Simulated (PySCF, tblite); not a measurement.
**C8H10GeO: geometry, infrared bands and NMR shifts**

Wanted: the infrared bands and NMR shifts of C8H10GeO (`[GeH3][CH2]Oc1cccc2c1C2`), by calculation.

Computed with tblite 0.8.0 and PySCF 2.14.0, with density-fitted response routines of our own, on a single molecule in the gas phase. Atoms count from 0, in the outputs and in this text.

### Step 1. The starting structure

20 atoms, charge 0, multiplicity 1; geometry from: force field or distance geometry start.

Bonds of the start (Å): Ge0–C1 1.95, C1–O2 1.40, O2–C3 1.41, C3–C4 1.45, C4–C5 1.47, C5–C6 1.44, C6–C7 1.36, C7–C8 1.46, C8–C9 1.41, C8–C3 1.34, C9–C7 1.39, Ge0–H10 1.54, Ge0–H11 1.55, Ge0–H12 1.54, C1–H13 1.12, C1–H14 1.10, C4–H15 1.08, C5–H16 1.08, C6–H17 1.08, C9–H18 1.11, C9–H19 1.11.

### Step 2. Optimising the geometry with GFN2-xTB

The job: settings as JSON, then the geometry in Å.

```
{"job": {"kind": "relax", "xc": "GFN2-xTB", "basis": "xTB"}, "charge": 0, "multiplicity": 1}
Ge     3.882000     0.010600     0.098300
C      2.070600    -0.716600     0.162100
O      1.147700     0.305300    -0.113700
C     -0.244500     0.108600    -0.152300
C     -0.920300    -1.151000     0.116400
C     -2.382100    -1.293700     0.060700
C     -3.274500    -0.206000    -0.239700
C     -2.577600     0.944200    -0.460000
C     -1.128400     1.085600    -0.419200
C     -1.973900     2.171500    -0.711900
H      4.896200    -1.106800     0.411700
H      4.003000     1.146600     1.146500
H      4.134900     0.581000    -1.308800
H      1.898500    -1.126300     1.187400
H      1.986700    -1.526200    -0.576900
H     -0.336300    -2.026500     0.356100
H     -2.801500    -2.263800     0.268900
H     -4.353900    -0.299600    -0.274600
H     -2.070100     2.907200     0.117600
H     -1.961700     2.466600    -1.780200
```

On the command line:

```console
$ OMP_NUM_THREADS=1 python probes_run.py task.json out
```

This one command runs all jobs of the session in turn.

Output:

```text
step      E/eV     max force
  0    -763.81120    5.391
  1    -764.26438    4.210
  2    -764.44366    1.567
  3    -764.54281    0.880
  4    -764.61852    0.632
  5    -764.67664    0.552
  6    -764.71240    0.555
  7    -764.73885    0.336
  8    -764.74884    0.230
  9    -764.75512    0.176
 10    -764.76028    0.156
 11    -764.76493    0.151
 12    -764.76970    0.194
 13    -764.77525    0.216
 14    -764.78052    0.171
 15    -764.78451    0.149
 16    -764.78729    0.133
 17    -764.78999    0.139
 18    -764.79295    0.132
 19    -764.79555    0.112
 20    -764.79764    0.115
 21    -764.79943    0.088
 22    -764.80094    0.098
 23    -764.80202    0.072
 24    -764.80266    0.042
 25    -764.80305    0.040
 26    -764.80340    0.043
 27    -764.80373    0.049
 28    -764.80400    0.045
 29    -764.80418    0.036
 30    -764.80431    0.027
 31    -764.80442    0.024
 32    -764.80453    0.025
 33    -764.80463    0.025
 34    -764.80472    0.022
 35    -764.80481    0.029
 36    -764.80489    0.025
 37    -764.80496    0.023
 38    -764.80501    0.020
 39    -764.80507    0.016
 40    -764.80512    0.018
 41    -764.80517    0.018
 42    -764.80522    0.018
 43    -764.80529    0.021
 44    -764.80539    0.030
 45    -764.80553    0.041
 46    -764.80570    0.039
 47    -764.80586    0.029
 48    -764.80600    0.033
 49    -764.80614    0.032
 50    -764.80628    0.026
 51    -764.80639    0.021
 52    -764.80646    0.018
 53    -764.80652    0.016
 54    -764.80657    0.013
 55    -764.80660    0.008
```

Step by step: (not every step is listed)

| step | energy from step 0 (eV) | largest force (eV/Å) |
| --- | --- | --- |
| 0 | 0.0000 | 5.3915 |
| 1 | -0.4532 | 4.2099 |
| 2 | -0.6325 | 1.5674 |
| 3 | -0.7316 | 0.8795 |
| 4 | -0.8073 | 0.6323 |
| 5 | -0.8654 | 0.5520 |
| 6 | -0.9012 | 0.5555 |
| 7 | -0.9276 | 0.3365 |
| 8 | -0.9376 | 0.2300 |
| 12 | -0.9585 | 0.1940 |
| 16 | -0.9761 | 0.1326 |
| 20 | -0.9864 | 0.1152 |
| 24 | -0.9915 | 0.0423 |
| 28 | -0.9928 | 0.0451 |
| 32 | -0.9933 | 0.0252 |
| 36 | -0.9937 | 0.0250 |
| 40 | -0.9939 | 0.0180 |
| 44 | -0.9942 | 0.0300 |
| 48 | -0.9948 | 0.0332 |
| 50 | -0.9951 | 0.0256 |
| 51 | -0.9952 | 0.0205 |
| 52 | -0.9953 | 0.0177 |
| 53 | -0.9953 | 0.0164 |
| 54 | -0.9954 | 0.0125 |
| 55 | -0.9954 | 0.0083 |

Distances of close pairs at the start and the end, largest changes first:

| bond | before (Å) | after (Å) | change (Å) |
| --- | --- | --- | --- |
| C7–C9 | 1.391 | 1.489 | +0.098 |
| C4–C5 | 1.470 | 1.384 | -0.086 |
| C8–C9 | 1.407 | 1.491 | +0.084 |
| C7–C8 | 1.457 | 1.374 | -0.083 |
| Ge0–H11 | 1.550 | 1.489 | -0.062 |
| Ge0–H12 | 1.539 | 1.489 | -0.051 |
| Ge0–H10 | 1.541 | 1.496 | -0.045 |
| O2–C3 | 1.407 | 1.362 | -0.044 |

The end geometry stands in the next job.

### Step 3. Vibrational analysis with GFN2-xTB

The job: settings as JSON, then the geometry in Å.

```
{"job": {"kind": "ir", "xc": "GFN2-xTB", "basis": "xTB"}, "charge": 0, "multiplicity": 1}
Ge     3.751778     0.028185     0.090378
C      1.972027    -0.823422     0.190960
O      1.121401     0.267844    -0.106191
C     -0.224831     0.061420    -0.131348
C     -0.878420    -1.168534     0.116933
C     -2.254820    -1.305075     0.074051
C     -3.127026    -0.241017    -0.218602
C     -2.464321     0.920938    -0.450556
C     -1.099256     1.068305    -0.410740
C     -1.913760     2.274916    -0.733598
H      4.854846    -0.942707     0.371456
H      3.815358     1.136270     1.082396
H      3.940286     0.596827    -1.272348
H      1.756199    -1.233040     1.184581
H      1.848821    -1.630608    -0.540405
H     -0.289876    -2.042925     0.349992
H     -2.675181    -2.279734     0.275863
H     -4.196887    -0.374022    -0.245728
H     -2.018530     3.052964     0.014877
H     -1.922954     2.644092    -1.753491
```

Output:

```text
mode    cm-1     km/mol
  1      44.2      0.24
  2      76.4      1.38
  3      81.6      0.02
  4     131.1      2.68
  5     172.4      2.94
  6     196.6      1.19
  7     227.4      1.70
  8     326.3      0.56
  9     405.4      0.01
 10     473.8     30.75
 11     481.8     38.63
 12     499.7     10.73
 13     521.8     21.97
 14     537.4     21.90
 15     630.4      2.49
 16     651.5     40.17
 17     684.7     12.70
 18     758.6    382.16
 19     775.0     90.03
 20     786.3     98.57
 21     804.1     72.28
 22     845.2     48.79
 23     859.9     77.54
 24     861.6      0.27
 25     904.0      0.01
 26     948.1      2.48
 27     974.9      0.03
 28     987.1      0.19
 29    1015.2     17.36
 30    1055.1     40.44
 31    1060.1     39.64
 32    1095.2     34.14
 33    1168.4     22.19
 34    1184.0      1.87
 35    1214.5     23.53
 36    1244.2    128.19
 37    1254.0    162.52
 38    1339.3      3.81
 39    1429.3     11.70
 40    1445.8     55.44
 41    1454.5     70.83
 42    1467.6      7.10
 43    1641.4     48.47
 44    1770.5     74.77
 45    2009.6    178.30
 46    2098.5    397.70
 47    2121.5    420.74
 48    2875.4     57.68
 49    2899.9     34.82
 50    3008.1     33.54
 51    3015.6     60.08
 52    3075.3      9.70
 53    3087.0     61.14
 54    3096.1     41.52
```

Which atoms move in the most intense modes:

| cm⁻¹ | km/mol | atoms |
| --- | --- | --- |
| 759 | 382.2 | H10 33 %, H12 30 %, H11 30 % |
| 775 | 90.0 | H15 29 %, H17 18 %, H16 17 % |
| 786 | 98.6 | O2 34 %, C5 18 % |
| 1244 | 128.2 | H14 21 %, H13 21 %, C3 15 %, C1 12 % |
| 1254 | 162.5 | C3 28 %, H15 19 %, H13 15 %, H14 15 % |
| 2010 | 178.3 | H10 65 %, H11 17 %, H12 17 % |
| 2098 | 397.7 | H10 33 %, H11 33 %, H12 32 % |
| 2122 | 420.7 | H12 50 %, H11 49 % |

### Step 4. Nuclear shieldings: PBE0/pcSseg-1

The job, as its differences from that of step 3:

```diff
@@ -1,2 +1,2 @@
-{"job": {"kind": "ir", "xc": "GFN2-xTB", "basis": "xTB"}, "charge": 0, "multiplicity": 1}
+{"job": {"kind": "nmr", "xc": "PBE0", "basis": "pcSseg-1"}, "charge": 0, "multiplicity": 1}
 Ge     3.751778     0.028185     0.090378
```

With the program's defaults for keys left out, this is: GIAO PBE0/pcSseg-1 NMR shielding, non-relativistic, gas phase.

Output:

```text
coarse grid: 78760 points
cycle   1  E = -2461.8969521248  dE =  1.232e+00  |g| = 9.735e-01  |ddm| = 4.599e+00
cycle   2  E = -2461.8563887831  dE =  4.056e-02  |g| = 1.043e+00  |ddm| = 1.381e+00
cycle   3  E = -2461.9857137343  dE = -1.293e-01  |g| = 1.686e-01  |ddm| = 8.525e-01
cycle   4  E = -2461.9899666141  dE = -4.253e-03  |g| = 7.107e-02  |ddm| = 1.713e-01
cycle   5  E = -2461.9908078795  dE = -8.413e-04  |g| = 8.294e-03  |ddm| = 6.740e-02
cycle   6  E = -2461.9908210702  dE = -1.319e-05  |g| = 3.479e-03  |ddm| = 1.183e-02
cycle   7  E = -2461.9908238623  dE = -2.792e-06  |g| = 1.205e-03  |ddm| = 4.864e-03
final grid: 167632 points
cycle   8  E = -2461.9908587992  dE =  8.239e-07  |g| = 2.156e-03  |ddm| = 5.140e-03
cycle   9  E = -2461.9908556566  dE =  3.143e-06  |g| = 4.005e-03  |ddm| = 6.765e-03
cycle  10  E = -2461.9908600545  dE = -4.398e-06  |g| = 1.893e-04  |ddm| = 4.488e-03
cycle  11  E = -2461.9908600623  dE = -7.848e-09  |g| = 3.750e-05  |ddm| = 2.129e-04
cycle  12  E = -2461.9908600627  dE = -3.633e-10  |g| = 1.250e-05  |ddm| = 5.581e-05
converged SCF energy = -2461.9908600627

GIAO shielding tensors (ppm)
atom      isotropic    diamagn.    paramagn.     s11        s22        s33       span
  0 Ge    1567.212    2752.891   -1185.680   1497.882   1531.260   1672.494    174.611
  1 C      130.778     250.026    -119.248    100.667    108.902    182.765     82.098
  2 O      232.552     401.238    -168.686    126.984    284.777    285.894    158.911
  3 C       32.012     251.967    -219.955    -10.506      2.469    104.072    114.579
  4 C       71.633     259.699    -188.066    -11.259     46.756    179.400    190.659
  5 C       48.904     253.256    -204.352    -49.177     31.256    164.635    213.812
  6 C       75.453     254.785    -179.332     -0.085     44.249    182.196    182.281
  7 C       49.765     281.843    -232.078    -98.890     31.024    217.162    316.052
  8 C       70.772     252.987    -182.215    -61.514     55.511    218.319    279.833
  9 C      163.565     261.186     -97.621    134.100    156.215    200.380     66.280
 10 H       27.958      27.317       0.641     21.151     22.468     40.255     19.103
 11 H       27.932      28.546      -0.615     21.354     23.233     39.208     17.853
 12 H       27.932      28.487      -0.555     21.352     23.237     39.207     17.856
 13 H       27.588      31.638      -4.049     22.214     28.527     32.023      9.809
 14 H       27.589      31.335      -3.746     22.213     28.530     32.024      9.811
 15 H       24.924      34.569      -9.644     20.032     24.501     30.239     10.208
 16 H       24.261      30.615      -6.355     20.423     25.249     27.110      6.687
 17 H       24.531      29.524      -4.993     20.697     25.366     27.530      6.833
 18 H       28.298      31.803      -3.506     23.807     24.884     36.202     12.394
 19 H       28.299      31.573      -3.274     23.809     24.883     36.207     12.398
```

Run time: 82 s. Hardware: 1 thread of Arm Neoverse V1, shared host; peak memory 1.1 GiB.

The references, computed at this level on geometries of the same kind, shield at (ppm): 1H TMS 31.72, 13C TMS 186.9, 17O H2O 336.1, 73Ge GeMe4 1331. Their shielding less the atom's gives the shift. The references are single molecules in the gas phase, so shifts against H2O, NH3, PH3, H3PO4 or CFCl3 are not on the usual liquid scales and can be off by tens of ppm. Atoms listed in one row are averaged.

| atoms | σ (ppm) | δ (ppm) |
| --- | --- | --- |
| C3 | 32.0 | 154.9 |
| C5 | 48.9 | 138.0 |
| C7 | 49.8 | 137.2 |
| C8 | 70.8 | 116.2 |
| C4 | 71.6 | 115.3 |
| C6 | 75.5 | 111.5 |
| C1 | 130.8 | 56.1 |
| C9 | 163.6 | 23.4 |
| H16 | 24.26 | 7.46 |
| H17 | 24.53 | 7.19 |
| H15 | 24.92 | 6.79 |
| H13, H14 | 27.59 | 4.13 |
| H10, H11, H12 | 27.94 | 3.78 |
| H18, H19 | 28.30 | 3.42 |
| Ge0 | 1567 | -236 |
| O2 | 232.6 | 103.5 |

Charges from the same density, by scheme (e):

| atoms | Mulliken | IAO | Hirshfeld | ESP fit |
| --- | --- | --- | --- | --- |
| Ge0 | 0.31 | 0.51 | 0.31 | 0.23 |
| C1 | -0.25 | -0.30 | -0.07 | -0.06 |
| O2 | -0.50 | -0.33 | -0.11 | -0.31 |
| C3 | 0.23 | 0.20 | 0.08 | 0.32 |
| C4 | -0.17 | -0.22 | -0.08 | -0.33 |
| C5 | -0.10 | -0.14 | -0.05 | -0.11 |
| C6 | -0.07 | -0.18 | -0.06 | -0.34 |
| C7 | -0.13 | -0.01 | -0.02 | 0.18 |
| C8 | -0.11 | -0.06 | -0.04 | -0.02 |
| C9 | -0.04 | -0.25 | -0.06 | -0.44 |

Mayer bond orders: Ge0–C1 0.88, C1–O2 0.85, O2–C3 1.00, C3–C4 1.31, C4–C5 1.52, C5–C6 1.38, C6–C7 1.47, C7–C8 1.20, C8–C9 0.98, C8–C3 1.48, C9–C7 1.00.

Ring of atoms C3, C4, C5, C6, C7, C8: NICS(0) -10.0, NICS(1) -11.7, NICS(1)zz -26.5 ppm (means of both faces).

Ring of atoms C7, C8, C9: NICS(0) -23.1, NICS(1) -6.8, NICS(1)zz -13.1 ppm (means of both faces).

In rings of three or four atoms NICS is ruled by the nearby σ bonds, so it says little on aromaticity.

### Step 5. Results

```
                                                              quantity                                                     value
                             strongest single infrared mode (GFN2-xTB)                                     2122 cm⁻¹, 421 km/mol
                                          zero-point energy (GFN2-xTB)                                             91.2 kcal/mol
                                13C shifts against TMS (PBE0/pcSseg-1)  154.9, 138.0, 137.2, 116.2, 115.3, 111.5, 56.1, 23.4 ppm
1H shifts against TMS (PBE0/pcSseg-1, means over atoms taken as alike)                    7.46, 7.19, 6.79, 4.13, 3.78, 3.42 ppm
                             73Ge shifts against GeMe4 (PBE0/pcSseg-1)                                                  -236 ppm
                                17O shifts against H2O (PBE0/pcSseg-1)                                                 103.5 ppm
```

Over 55 steps the energy fell by 0.995 eV; of the close pairs, C7–C9 changed most, 1.391 to 1.489 Å. All 54 modes are real, so the xTB geometry is a minimum. The strongest single mode, at 2122 cm⁻¹, moves mainly H12 and H11. GFN2-xTB is a fitted tight-binding method: band positions and strengths are rough. Its intensities can rank the bands wrongly. At PBE0/pcSseg-1: Shielding is most anisotropic at C7 (span 316 ppm, paramagnetic term -232 ppm). NICS(1)zz of -26 ppm above the planar ring from C3 marks a diatropic (aromatic) ring current. Spin-orbit coupling is left out, which matters for shieldings and couplings at and beside the heavy atoms.
